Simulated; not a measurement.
## CH2FIOTe, SMILES OC(F)([TeH])I: energies of removing a hydrogen

Program: an electronic-structure code through its Python package.

`ch2fiote_bde.py`
```python
"""Cost of removing each kind of hydrogen from CH2FIOTe, fragments frozen."""

import dft


def total_energy(molecule, charge=0, unpaired=0):
    calc = (
        molecule.calculation()
        .basis(gaussian="def2-SVP")
        .functional("PBE0")
    )
    if charge:
        calc = calc.charge(charge)
    if unpaired:
        calc = calc.spin("collinear", total=unpaired)
    return calc.run(threads=1, pin="off").report["free_energy_ev"]

def without(molecule, index):
    rest = dft.Crystal.molecule()
    for i, site in enumerate(molecule.cartesian_sites):
        if i != index:
            rest = rest.atom(site.symbol, site.position_ang)
    return rest


def main() -> None:
    geometry_ang = [
        ("O", [-0.0522, -0.2339, 1.5696]),
        ("C", [0.0965, -0.0902, 0.1764]),
        ("F", [0.8047, -1.1663, -0.2893]),
        ("Te", [-1.7285, -0.0711, -0.8105]),
        ("I", [1.1309, 1.7217, -0.306]),
        ("H", [0.802, -0.221, 1.9645]),
        ("H", [-0.9922, -0.0072, -2.3504]),
    ]
    mol = dft.Crystal.molecule()
    for symbol, xyz in geometry_ang:
        mol = mol.atom(symbol, xyz)

    whole = total_energy(mol, 0)
    hydrogen = total_energy(dft.Crystal.molecule().atom("H", (0, 0, 0)), 0, 1)
    print(f"E(molecule) = {whole:.5f} eV, E(H) = {hydrogen:.5f} eV")
    for index in [5, 6]:
        radical = total_energy(without(mol, index), 0, 1)
        print(f"H{index}: homolysis {96.485332 * (radical + hydrogen - whole):.1f} kJ/mol")


if __name__ == "__main__":
    main()
```

Running `python ch2fiote_bde.py` prints:
```text
E(molecule) = -21216.41267 eV, E(H) = -13.61361 eV
H5: homolysis 442.7 kJ/mol
H6: homolysis 276.2 kJ/mol
```

Reading the output:
- Total energies depend on the basis set; only differences at equal settings carry meaning.
- The geometry is a force-field or estimated start, not a minimum of this method, and the basis set is short of its limit. All parts are taken at fixed geometry, without zero-point energy.
- def2 sets replace the cores of elements past krypton by effective core potentials.
- The spin-orbit lowering of heavy atoms is left out.
- Run time: 26 s on 1 thread of INTEL(R) XEON(R) PLATINUM 8581C CPU @ 2.30GHz (Emerald Rapids), with other jobs on the host, peak memory 0.43 GiB.
